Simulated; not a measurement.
# HfCl2: a closer look at a trial structure, part 2 of 3

Aim: for this structure of HfCl2, compute bands, density of states and charges, tighten the relaxation, compute its phonons and repeat the electronic structure at other levels of theory.

DFT PBE+D3(BJ), scalar-relativistic, plane waves, PAW. The steps go on from the part before.

### Step 4. Tight relaxation for the response runs, on the response runs' mesh and smearing

The input, input.yaml:

```yaml
crystal:
  lattice:
    - [1.6207106778, 0.9357177295, 6.7135093023]
    - [-1.6207106778, 0.9357177295, 6.7135093023]
    - [0.0, -1.8714355089, 6.7135092954]
  atoms:
    - { symbol: Hf, position: [0.5, 0.5, 0.5] }
    - { symbol: Cl, position: [0.743237, 0.743237, 0.743237] }
    - { symbol: Cl, position: [0.256763, 0.256763, 0.256763] }
basis:
  ecutwfc: 420
kpoints:
  mp_grid: { grid: [18, 18, 18] }
hamiltonian:
  xc: pbe
  dispersion: d3bj
scf:
  occupations: { method: fermi_dirac, width: 0.15 }
output:
  forces: true
  stress: true
  eigenvalues: true
relax:
  adjacent_minimum: "off"
  f_tol: 0.001
  max_steps: 60
  cell: { stress_tol: 0.01 }
```

On the command line:

```bash
$ dft run input.yaml --threads 1 --pin off --max-ram 3072MiB --backend cpu --events-out ev --progress --plain --runs-dir out
```

The log of the run:

```text
Warning: RAYON_NUM_THREADS=1 ignored (pool sized by the plan → 1); use --threads N
basis.fft_grid_basis auto: the FFT boxes are laid along the combinations [[1, 0, -1], [0, 1, -1], [0, 0, 1]] of the cell's own vectors, 3.241, 3.241 and 6.969 Å long. The dense box has 24×24×48 points. Along the cell's own vectors, as sized, it would have 48×48×48, 4.00 times as many. Of the 12 symmetry operations that the crystal satisfies within crystal.symmetry.tolerance (time reversal apart; of a slab, those that keep its plane) the dense box along the cell's own vectors carries 12, and the one as laid loses 8 of those. basis.fft_grid_basis: typed keeps the cell's own vectors: state it where this run's energies or levels are differenced outside the engine with another run's, or held beside a run that keeps those vectors.
Engine: dft, aarch64-unknown-linux-gnu
Pseudopotentials: kind: paw
Pseudopotential: Hf, paw, valence charge 26, recommended cutoff 420 eV (normal), Hf.paw
Pseudopotential: Cl, paw, valence charge 7, recommended cutoff 420 eV (normal), Cl.paw
Functional definition: PBE
  parameter kappa = 0.804
  parameter beta = 0.06672455060314922
  exchange = pbe_x(kappa = kappa, mu = beta*pi^2/3)
  correlation = pbe_c(beta = beta)
Crystal: 3 atoms, lattice volume = 61.087 Å³
Basis set: ecut = 420 eV, 1205 PW (Γ), FFT grids on a1−a3, a2−a3, a3, exchange–correlation on 48×48×96 points (8 copies of the dense FFT grid, shifted against one another)
Bands: 24, of which v1, the nominal top of the filled ones, is band 20 counted from 1 (19 counted from 0)
Symmetry: 12 space group operations
Space group: R-3m (ITA 166), of the structure as read, at distance tolerance 3.9e-5 Å
k-points: 580 of 5832
Non-local potential: Hf, projectors of the file, l = 0: 3, l = 1: 2, l = 2: 2, l = 3: 3
Non-local potential: Cl, projectors of the file, l = 0: 2, l = 1: 2, l = 2: 2
PAW form: soft (Blöchl's): semilocal exchange-correlation on the pseudo side does not see the compensation charge
PAW one-centre angular grid: Hf, 590 points (default); XC on 64 Gauss nodes
PAW one-centre angular grid: Cl, 110 points (default); XC on 64 Gauss nodes
Initial density: superposition of atomic densities (neutral atoms: chi_scale 0, normalization atom), corrected by the library's trained network
Initial wavefunctions: pseudopotential atomic-orbital guess
Functional: x = pbe(κ = 0.804, μ = 0.2195149727645171), c = pbe(β = 0.06672455060314922)
SCF iter   1: F=—  HF=-17885.410973 eV  |F-HF|=—  |Δ(HF+E_count)|=         —  Δρ=2.78e-3  dr2=6.39e-3  ethr=1.77e-3  ⟨swp⟩=5.1  Hψ=53856  notcnv=0
preconditioner: auto → LDOS  [metal: Δε(μ)=0.017 eV  Ē_g=12.697 eV  σ=0.150 eV  W_gap=0.03  n_scr=16 (ndim 8)  ℏωp=26.9 eV  f_vac=0.091  D(μ)=0.87/eV (n_scr^D=2)  β→1.0]
SCF iter   2: F=—  HF=-17885.411103 eV  |F-HF|=—  |Δ(HF+E_count)|=   1.30e-4  Δρ=1.21e-3  dr2=2.29e-3  ethr=1.60e-5  ⟨swp⟩=2.1  Hψ=23429  notcnv=0
SCF iter   3: F=—  HF=-17885.410655 eV  |F-HF|=—  |Δ(HF+E_count)|=   4.48e-4  Δρ=4.61e-4  dr2=2.34e-4  ethr=5.73e-6  ⟨swp⟩=2.0  Hψ=18069  notcnv=0
SCF iter   4: F=—  HF=-17885.410622 eV  |F-HF|=—  |Δ(HF+E_count)|=   3.35e-5  Δρ=1.23e-4  dr2=1.09e-5  ethr=5.84e-7  ⟨swp⟩=2.2  Hψ=23391  notcnv=0
SCF iter   5: F=—  HF=-17885.410633 eV  |F-HF|=—  |Δ(HF+E_count)|=   1.06e-5  Δρ=3.34e-5  dr2=3.81e-7  ethr=2.72e-8  ⟨swp⟩=2.0  Hψ=25341  notcnv=0
SCF iter   6: F=—  HF=-17885.410632 eV  |F-HF|=—  |Δ(HF+E_count)|=   1.17e-7  Δρ=1.49e-5  dr2=1.26e-7  ethr=2.50e-10  ⟨swp⟩=6.1  Hψ=66379  notcnv=0
SCF iter   7: F=-17885.410633 eV  HF=-17885.410633 eV  |F-HF|=7.54e-9  |Δ(HF+E_count)|=   3.98e-8  Δρ=4.55e-6  dr2=8.01e-9  ethr=2.50e-10  ⟨swp⟩=4.3  Hψ=49903  notcnv=0
SCF 1 converged in 7 iterations: F = -17885.410633 eV  dr2 = 8.01e-9
relax step   1: F+E_penalty+E_count = -17885.41063252 eV  Δ(F+E_penalty+E_count) = +0.000e0 eV  max|allowed force component| = 5.946e-3 eV/Å  Δτ_max = 0.0000 Å  P = +0.091 GPa  Ω = 61.087 Å³  (7 SCF iters, dr2 threshold 1.00e-7 eV, accepted)
Crystal: 3 atoms, lattice volume = 61.443 Å³
Initial density: handed on by an earlier stage of this run
Initial wavefunctions: those handed on with the density
iter 1 solved again at ethr=1.18e-5 eV; its pass at ethr=3.10e-3 eV (dr2=4.71e-3 eV) is discarded
SCF iter   1: F=—  HF=-17885.411378 eV  |F-HF|=—  |Δ(HF+E_count)|=         —  Δρ=1.11e-3  dr2=4.60e-3  ethr=1.18e-5  ⟨swp⟩=1.0  Hψ=54409  notcnv=0
preconditioner: auto → LDOS  [metal: Δε(μ)=0.025 eV  Ē_g=12.689 eV  σ=0.150 eV  W_gap=0.04  n_scr=16 (ndim 8)  ℏωp=26.8 eV  f_vac=0.094  D(μ)=0.88/eV (n_scr^D=2)  β→1.0]
SCF iter   2: F=—  HF=-17885.411110 eV  |F-HF|=—  |Δ(HF+E_count)|=   2.68e-4  Δρ=1.31e-3  dr2=2.97e-3  ethr=1.15e-5  ⟨swp⟩=2.0  Hψ=18243  notcnv=0
SCF iter   3: F=—  HF=-17885.410380 eV  |F-HF|=—  |Δ(HF+E_count)|=   7.31e-4  Δρ=1.65e-4  dr2=1.22e-5  ethr=7.43e-6  ⟨swp⟩=2.0  Hψ=18010  notcnv=0
SCF iter   4: F=—  HF=-17885.410387 eV  |F-HF|=—  |Δ(HF+E_count)|=   7.29e-6  Δρ=4.07e-5  dr2=9.42e-7  ethr=3.05e-8  ⟨swp⟩=2.0  Hψ=23209  notcnv=0
SCF iter   5: F=—  HF=-17885.410387 eV  |F-HF|=—  |Δ(HF+E_count)|=   1.25e-7  Δρ=1.59e-5  dr2=1.28e-7  ethr=2.36e-9  ⟨swp⟩=2.0  Hψ=25724  notcnv=0
SCF iter   6: F=-17885.410387 eV  HF=-17885.410387 eV  |F-HF|=5.51e-9  |Δ(HF+E_count)|=   1.08e-7  Δρ=6.00e-6  dr2=1.02e-8  ethr=1.39e-10  ⟨swp⟩=5.6  Hψ=59129  notcnv=0
the search or the solves at the SCF's close seem to have found levels that the self-consistency loop had missed (the run counts 1). By its estimate they hold under 1e-12 electrons; where the run keeps them, the occupations were computed again with them
SCF 2 converged in 6 iterations: F = -17885.410387 eV  dr2 = 1.02e-8
relax step   2: F+E_penalty+E_count = -17885.41038685 eV  Δ(F+E_penalty+E_count) = +2.457e-4 eV  max|allowed force component| = 1.798e-2 eV/Å  Δτ_max = 0.0062 Å  P = -0.159 GPa  Ω = 61.443 Å³  energy of the carried Pulay correction = -4.130e-5 eV  (6 SCF iters, dr2 threshold 5.54e-8 eV, rejected (line search))
Crystal: 3 atoms, lattice volume = 61.203 Å³
iter 1 solved again at ethr=5.47e-6 eV; its pass at ethr=3.10e-3 eV (dr2=2.19e-3 eV) is discarded
SCF iter   1: F=—  HF=-17885.411131 eV  |F-HF|=—  |Δ(HF+E_count)|=         —  Δρ=7.60e-4  dr2=2.14e-3  ethr=5.47e-6  ⟨swp⟩=1.0  Hψ=54375  notcnv=0
preconditioner: auto → LDOS  [metal: Δε(μ)=0.025 eV  Ē_g=12.678 eV  σ=0.150 eV  W_gap=0.04  n_scr=16 (ndim 8)  ℏωp=26.9 eV  f_vac=0.091  D(μ)=0.88/eV (n_scr^D=2)  β→1.0]
SCF iter   2: F=—  HF=-17885.411012 eV  |F-HF|=—  |Δ(HF+E_count)|=   1.19e-4  Δρ=8.96e-4  dr2=1.39e-3  ethr=5.35e-6  ⟨swp⟩=2.0  Hψ=18232  notcnv=0
SCF iter   3: F=—  HF=-17885.410668 eV  |F-HF|=—  |Δ(HF+E_count)|=   3.44e-4  Δρ=1.14e-4  dr2=6.11e-6  ethr=3.48e-6  ⟨swp⟩=2.0  Hψ=18009  notcnv=0
SCF iter   4: F=—  HF=-17885.410676 eV  |F-HF|=—  |Δ(HF+E_count)|=   8.23e-6  Δρ=2.87e-5  dr2=4.92e-7  ethr=1.53e-8  ⟨swp⟩=2.0  Hψ=23275  notcnv=0
SCF iter   5: F=—  HF=-17885.410676 eV  |F-HF|=—  |Δ(HF+E_count)|=   2.87e-8  Δρ=1.27e-5  dr2=7.90e-8  ethr=1.23e-9  ⟨swp⟩=2.0  Hψ=25772  notcnv=0
SCF iter   6: F=—  HF=-17885.410676 eV  |F-HF|=—  |Δ(HF+E_count)|=   7.64e-8  Δρ=4.24e-6  dr2=4.89e-9  ethr=1.97e-10  ⟨swp⟩=2.0  Hψ=25730  notcnv=0
SCF iter   7: F=—  HF=-17885.410676 eV  |F-HF|=—  |Δ(HF+E_count)|=   3.62e-9  Δρ=1.08e-6  dr2=2.86e-10  ethr=1.22e-11  ⟨swp⟩=2.0  Hψ=25613  notcnv=0
SCF iter   8: F=—  HF=-17885.410676 eV  |F-HF|=—  |Δ(HF+E_count)|=  4.40e-10  Δρ=2.31e-7  dr2=1.50e-11  ethr=1.00e-12  ⟨swp⟩=2.0  Hψ=18143  notcnv=0
SCF iter   9: F=-17885.410676 eV  HF=-17885.410676 eV  |F-HF|=0.00e0  |Δ(HF+E_count)|=  1.82e-11  Δρ=3.75e-8  dr2=4.06e-13  ethr=1.00e-12  ⟨swp⟩=5.1  Hψ=62639  notcnv=0
the search or the solves at the SCF's close seem to have found levels that the self-consistency loop had missed (the run counts 1). By its estimate they hold under 1e-12 electrons; where the run keeps them, the occupations were computed again with them
SCF 3 converged in 9 iterations: F = -17885.410676 eV  dr2 = 4.06e-13
relax step   3: F+E_penalty+E_count = -17885.41067636 eV  Δ(F+E_penalty+E_count) = -4.384e-5 eV  max|allowed force component| = 1.185e-4 eV/Å  Δτ_max = 0.0018 Å  P = -0.000 GPa  Ω = 61.203 Å³  energy of the carried Pulay correction = -1.346e-5 eV  (9 SCF iters, accepted)
Initial wavefunctions: pseudopotential atomic-orbital guess (no wavefunctions were taken with the density)
iter 1 solved again at ethr=9.53e-8 eV; its pass at ethr=3.10e-3 eV (dr2=3.81e-5 eV) is discarded
SCF iter   1: F=—  HF=-17885.410679 eV  |F-HF|=—  |Δ(HF+E_count)|=         —  Δρ=4.55e-6  dr2=1.38e-9  ethr=9.53e-8  ⟨swp⟩=3.7  Hψ=96769  notcnv=0
eigensolver tolerance schedule: the retry pair's looser diagonalisation over-reported the residual by 27676.47 of it (diagonalisation noise at 5.71 of the residual, at the tolerance the schedule requests for it); recorded, not acted on — ethr = c·dr2/N_el stays at c = 1.0e-1
preconditioner: auto → LDOS  [metal: Δε(μ)=0.023 eV  Ē_g=12.682 eV  σ=0.150 eV  W_gap=0.04  n_scr=16 (ndim 8)  ℏωp=26.9 eV  f_vac=0.091  D(μ)=0.87/eV (n_scr^D=2)  β→1.0]
SCF iter   2: F=—  HF=-17885.410689 eV  |F-HF|=—  |Δ(HF+E_count)|=   9.94e-6  Δρ=2.07e-6  dr2=2.84e-9  ethr=3.44e-12  ⟨swp⟩=4.0  Hψ=40732  notcnv=0
SCF iter   3: F=—  HF=-17885.410689 eV  |F-HF|=—  |Δ(HF+E_count)|=   3.08e-9  Δρ=7.76e-7  dr2=4.01e-10  ethr=3.44e-12  ⟨swp⟩=2.3  Hψ=26080  notcnv=0
SCF iter   4: F=—  HF=-17885.410689 eV  |F-HF|=—  |Δ(HF+E_count)|=  3.20e-10  Δρ=2.22e-7  dr2=2.31e-11  ethr=1.00e-12  ⟨swp⟩=2.0  Hψ=25608  notcnv=0
SCF iter   5: F=—  HF=-17885.410689 eV  |F-HF|=—  |Δ(HF+E_count)|=  1.75e-10  Δρ=5.83e-8  dr2=2.18e-12  ethr=1.00e-12  ⟨swp⟩=1.0  Hψ=13920  notcnv=0
SCF iter   6: F=-17885.410689 eV  HF=-17885.410689 eV  |F-HF|=0.00e0  |Δ(HF+E_count)|=  7.28e-12  Δρ=1.34e-8  dr2=1.91e-13  ethr=1.00e-12  ⟨swp⟩=5.3  Hψ=58921  notcnv=0
SCF 4 converged in 6 iterations: F = -17885.410689 eV  dr2 = 1.91e-13
relax step   4: F+E_penalty+E_count = -17885.41068938 eV  Δ(F+E_penalty+E_count) = -1.303e-5 eV  max|allowed force component| = 1.136e-4 eV/Å  Δτ_max = 0.0000 Å  P = +0.000 GPa  Ω = 61.203 Å³  stress off target by 2.68e-3 GPa  SCF on the basis re-selected at this cell (its energy is not comparable with the rows above)  (6 SCF iters)
basis re-selected at this cell: Δ(F+E_penalty+E_count) = -1.303e-5 eV, ΔP = +0.000 GPa vs the last step (what re-selecting the basis moved, of the pressure what is left beyond the Pulay correction that the steps carried, after the strain that the cell walked since its last selection, with what the two solves' SCF thresholds leave and, on support functions, any second-order correction that the steps lacked; it is no measure of the basis error at this ecutwfc). This SCF's stress stands 2.68e-3 GPa from its target on what of the cell is left free (relax.cell.stress_tol is 1.00e-2 GPa) and its largest allowed force component is 1.14e-4 eV/Å (relax.f_tol is 1.00e-3 eV/Å): within both
SCF converged after 6 iterations
Free energy (F): -17885.410689 eV
Harris-Foulkes:  -17885.410689 eV  (|F-HF|=0.00e0)
Internal energy: -17885.343870 eV  (E = F + TS)
E sigma→0 (E₀):  -17885.377280 eV
Entropy (-TS):   -0.066819 eV (-22.273 meV/atom)
Fermi energy:    12.156298 eV
--- Per-component energies (eV) ---
  E_band       = -147.272498
  E_kinetic    = 748.678454
  E_local      = -8693.051726  (includes V_loc(G=0)·N_el)
  E_nonlocal   = -1187.757106
  E_hartree    = 4031.463107
  E_xc         = -514.845047
  E_vxc        = -511.388003  (∫ρ·V_xc dr)
  E_paw        = -8244.492617  (= ΣΔE_a)
  E_vpaw       = 1433.319473  (= ΣTr[D̂ρ^β])
  E_aug_tail   = 0.000179  (compensation charges beyond the density's cutoff)
  E_ewald      = -4024.424473
  E_disp       = -0.914642  (pairwise vdW)
  E_smearing   = -0.066819  (= −TS)
  E_closure    = 0.000000  (closes the sum)
  Σ components = -17885.410689   (vs F -17885.410689, Δ=0.00e0)
--- Forces (eV/Å), atoms counted from 1 ---
  atom   1  Hf    -0.00000000     0.00000000    -0.00000000
  atom   2  Cl    -0.00000000     0.00000000    -0.00011365
  atom   3  Cl     0.00000000    -0.00000000     0.00011365
  max |Σ_I F_I| component: 2.89e-19 eV/Å
--- Stress (GPa, compression-positive) ---
       -0.001303       0.000000       0.000000
        0.000000      -0.001303      -0.000000
        0.000000      -0.000000       0.002681
  P = ⅓ Tr σ = 0.0000 GPa (0.000 kbar)
--- Band table (eV; the first three rows and the last of 580) ---
  k-point 0: bands = ["-50.6557", "-19.4971", "-19.0974", "-19.0974", "-6.0453", "-5.3040", "-0.6456", "-0.6348", "-0.6348", "-0.5925", "-0.5834", "-0.5834", "-0.5653", "3.9443", "7.2275", "7.8147", "7.8147", "8.7100", "8.7100", "10.4905", "13.1152", "13.1152", "14.8210", "15.0645"]
  k-point 1: bands = ["-50.6548", "-19.4936", "-19.1144", "-19.1011", "-6.0127", "-5.2930", "-0.6442", "-0.6348", "-0.6341", "-0.5918", "-0.5844", "-0.5837", "-0.5670", "4.0040", "7.1479", "7.7650", "7.8041", "8.5133", "8.6660", "10.5516", "13.0223", "13.1876", "14.9514", "15.0895"]
  k-point 2: bands = ["-50.6521", "-19.4833", "-19.1632", "-19.1119", "-5.9178", "-5.2604", "-0.6402", "-0.6346", "-0.6319", "-0.5898", "-0.5869", "-0.5844", "-0.5717", "4.1761", "6.9306", "7.6202", "7.7682", "8.0027", "8.5500", "10.7208", "12.7924", "13.4007", "14.9834", "15.1670"]
  k-point 579: bands = ["-50.6557", "-19.4973", "-19.0974", "-19.0974", "-5.8657", "-5.5191", "-0.6483", "-0.6349", "-0.6349", "-0.5932", "-0.5835", "-0.5835", "-0.5653", "4.6989", "5.9251", "7.8640", "7.8640", "8.6388", "8.6388", "11.1874", "13.1520", "13.1520", "15.0563", "15.0563"]
--- Relaxed structure (3 steps of the walk, 2 accepted, 1 SCFs on fresh bases) ---
  F+E_penalty+E_count = -17885.41068938 eV   max|allowed force component| = 1.136e-4 eV/Å   (the final SCF, on the basis selected at the relaxed cell)
  cell:  # Å, volume = 61.2030 Å³
    - [1.6220817936051706, 0.9365093436146348, 6.714850775710115]
    - [-1.6220817936051706, 0.9365093436146348, 6.714850775710115]
    - [2.5983214381817147e-19, -1.8730187369419748, 6.714850768776764]
  atoms:
    - { symbol: Hf, position: [0.5, 0.5, 0.5] }
    - { symbol: Cl, position: [0.7433269425796607, 0.7433269425796607, 0.7433269425796608] }
    - { symbol: Cl, position: [0.2566730574203392, 0.2566730574203392, 0.25667305742033925] }
```

Run time: 3.1 min. Hardware: 1 thread of Arm Neoverse V1, shared host; peak memory 0.88 GiB.

Step by step:

| step | energy from step 1 (eV/cell) | largest force component (eV/Å) | pressure (GPa) | volume (Å³) |
| --- | --- | --- | --- | --- |
| 1 | 0.0000 | 0.0059 | 0.09 | 61.09 |
| 2 | 0.0002 | 0.0180 | -0.16 | 61.44 |
| 3 | 0.0000 | 0.0001 | 0.00 | 61.20 |
| 4 | -0.0001 | 0.0001 | 0.00 | 61.20 |

Step 1 is the start. Step 4 repeats the geometry before it on a plane-wave basis chosen anew for that cell, so its energy need not be comparable with the rows above. Step 2 was tried and not accepted.

Lengths and angles in the start's conventional setting:

|  | before | after | change |
| --- | --- | --- | --- |
| a (Å) | 3.241 | 3.244 | +0.1 % |
| b (Å) | 3.241 | 3.244 | +0.1 % |
| c (Å) | 20.141 | 20.145 | 0.0 % |
| volume (Å³/atom) | 20.36 | 20.40 | +0.2 % |
| shortest distance (Å) | 2.607 | 2.607 | 0.0 % |
| space group (0.01 Å) | R-3m | R-3m | same |

Forces and stress were held to the start's 12 operations: a distortion of lower symmetry was not tested.

### Step 5. Variant: mp_grid.grid [22, 22, 22], accuracy medium, ecutwfc left out

The input, input.yaml:

```yaml
crystal:
  lattice:
    - [1.6220817936, 0.9365093436, 6.7148507757]
    - [-1.6220817936, 0.9365093436, 6.7148507757]
    - [0.0, -1.8730187369, 6.7148507688]
  atoms:
    - { symbol: Hf, position: [0.5, 0.5, 0.5] }
    - { symbol: Cl, position: [0.7433269426, 0.7433269426, 0.7433269426] }
    - { symbol: Cl, position: [0.2566730574, 0.2566730574, 0.2566730574] }
kpoints:
  mp_grid: { grid: [22, 22, 22] }
hamiltonian:
  xc: pbe
  dispersion: d3bj
scf:
  occupations: { method: fermi_dirac, width: 0.15 }
output:
  forces: true
  eigenvalues: true
  stress: true
accuracy: medium
```

On the command line:

```bash
$ dft run input.yaml --threads 1 --pin off --max-ram 3072MiB --backend cpu --events-out ev --progress --plain --runs-dir out
```

The log of the run, cut to the lines that bear on the results:

```text
Warning: RAYON_NUM_THREADS=1 ignored (pool sized by the plan → 1); use --threads N
[...]
[... 4 set-up lines as earlier in the session ...]
[...]
Crystal: 3 atoms, lattice volume = 61.203 Å³
[...]
Fermi energy:    12.154882 eV
[...]
--- Forces (eV/Å), atoms counted from 1 ---
  atom   1  Hf    -0.00000000     0.00000000     0.00000000
  atom   2  Cl    -0.00000000     0.00000000    -0.00054549
  atom   3  Cl     0.00000000    -0.00000000     0.00054549
[...]
--- Stress (GPa, compression-positive) ---
       -0.001692       0.000000       0.000000
        0.000000      -0.001692      -0.000000
        0.000000      -0.000000       0.004715
  P = ⅓ Tr σ = 0.0004 GPa (0.004 kbar)
--- Band table (eV; the first three rows and the last of 1024) ---
[... band rows left out ...]
[...]
```

Run time: 74 s. Hardware: 1 thread of Arm Neoverse V1, shared host; peak memory 1.2 GiB.

| run | ending | energy change | pressure (GPa) | gap (eV) | force (eV/Å) | cycles | time |
| --- | --- | --- | --- | --- | --- | --- | --- |
| step 4 | converged | 0 | 0.0 | 0.00 | 0.00 | 28 | 3.1 min |
| variant | converged | 0.0 meV/atom | 0.0 | 0.00 | 0.00 | 7 | 74 s |

Changing the k-point mesh and accuracy level hardly moves the energy: 0.0 meV/atom.

### Step 6. Phonons at the zone centre

The input, input.yaml:

```yaml
crystal:
  lattice:
    - [1.6220817936, 0.9365093436, 6.7148507757]
    - [-1.6220817936, 0.9365093436, 6.7148507757]
    - [0.0, -1.8730187369, 6.7148507688]
  atoms:
    - { symbol: Hf, position: [0.5, 0.5, 0.5] }
    - { symbol: Cl, position: [0.7433269426, 0.7433269426, 0.7433269426] }
    - { symbol: Cl, position: [0.2566730574, 0.2566730574, 0.2566730574] }
basis:
  ecutwfc: 420
kpoints:
  mp_grid: { grid: [18, 18, 18] }
hamiltonian:
  xc: pbe
  dispersion: d3bj
scf:
  occupations: { method: fermi_dirac, width: 0.15 }
output:
  eigenvalues: true
phonons:
  method: dfpt
  eigenvectors: true
```

On the command line:

```bash
$ dft run input.yaml --threads 1 --pin off --max-ram 3072MiB --backend cpu --events-out ev --progress --plain --runs-dir out
```

The log of the run:

```text
Warning: RAYON_NUM_THREADS=1 ignored (pool sized by the plan → 1); use --threads N
[... 9 set-up lines as earlier in the session ...]
Crystal: 3 atoms, lattice volume = 61.203 Å³
Basis set: ecut = 420 eV, 1205 PW (Γ), exchange–correlation on 96×96×96 points (8 copies of the dense FFT grid, shifted against one another)
Bands: 24, of which v1, the nominal top of the filled ones, is band 20 counted from 1 (19 counted from 0)
[... 1 set-up line as earlier in the session ...]
k-points: 1550 of 5832 (irreducible under 2 space group operations, time reversal used)
[... 8 set-up lines as earlier in the session ...]
SCF iter   1: F=—  HF=-17885.411092 eV  |F-HF|=—  |Δ(HF+E_count)|=         —  Δρ=2.77e-3  dr2=6.46e-3  ethr=1.77e-3  ⟨swp⟩=5.1  Hψ=143730  notcnv=0
preconditioner: auto → LDOS  [metal: Δε(μ)=0.020 eV  Ē_g=12.697 eV  σ=0.150 eV  W_gap=0.03  n_scr=16 (ndim 8)  ℏωp=26.9 eV  f_vac=0.092  D(μ)=0.87/eV (n_scr^D=2)  β→1.0]
SCF iter   2: F=—  HF=-17885.411231 eV  |F-HF|=—  |Δ(HF+E_count)|=   1.39e-4  Δρ=1.22e-3  dr2=2.32e-3  ethr=1.62e-5  ⟨swp⟩=2.1  Hψ=62187  notcnv=0
SCF iter   3: F=—  HF=-17885.410781 eV  |F-HF|=—  |Δ(HF+E_count)|=   4.50e-4  Δρ=4.63e-4  dr2=2.36e-4  ethr=5.80e-6  ⟨swp⟩=2.0  Hψ=48313  notcnv=0
SCF iter   4: F=—  HF=-17885.410744 eV  |F-HF|=—  |Δ(HF+E_count)|=   3.68e-5  Δρ=1.23e-4  dr2=1.11e-5  ethr=5.91e-7  ⟨swp⟩=2.2  Hψ=61905  notcnv=0
SCF iter   5: F=—  HF=-17885.410743 eV  |F-HF|=—  |Δ(HF+E_count)|=   1.32e-6  Δρ=3.35e-5  dr2=3.80e-7  ethr=2.79e-8  ⟨swp⟩=2.0  Hψ=68048  notcnv=0
SCF iter   6: F=—  HF=-17885.410689 eV  |F-HF|=—  |Δ(HF+E_count)|=   5.34e-5  Δρ=1.48e-5  dr2=1.26e-7  ethr=9.51e-10  ⟨swp⟩=2.0  Hψ=68796  notcnv=0
SCF iter   7: F=—  HF=-17885.410689 eV  |F-HF|=—  |Δ(HF+E_count)|=   4.14e-8  Δρ=4.51e-6  dr2=8.03e-9  ethr=3.16e-10  ⟨swp⟩=2.0  Hψ=59478  notcnv=0
SCF iter   8: F=—  HF=-17885.410689 eV  |F-HF|=—  |Δ(HF+E_count)|=   9.08e-9  Δρ=1.03e-6  dr2=3.75e-10  ethr=2.01e-11  ⟨swp⟩=2.0  Hψ=49095  notcnv=0
SCF iter   9: F=-17885.410689 eV  HF=-17885.410689 eV  |F-HF|=3.64e-12  |Δ(HF+E_count)|=  5.17e-10  Δρ=1.35e-7  dr2=6.91e-12  ethr=1.00e-12  ⟨swp⟩=5.0  Hψ=204560  notcnv=0
SCF 1 converged in 9 iterations: F = -17885.410689 eV  dr2 = 6.91e-12
DFPT response loops at Γ: preconditioner auto → Kerker (q_TF=auto, 2.542 Å⁻¹) (partly filled bands, converged f_vac=0.091); β = 1.00, the filter's whole step (`scf.mixing.beta` (0.50) is not read by the response loops under this deck's `scf.mixing.preconditioner`; to damp them name `kerker` or `kerker_dos`, under which they read `scf.mixing.beta`, and type it under 1.00, their step now; both keys bind the ground state too); Broyden in place of MSR1
the run's response loops start from zero, take more passes and end by a threshold: the memory limit or budget leaves too little room for the subspace of the ground state's own states beside the solves, or none could be made (phonons.method)
```

Wall time 29 min (1 thread of Arm Neoverse V1, shared host).

The run hit its time limit, so its numbers aren't used.

[end of part 2 of 3]
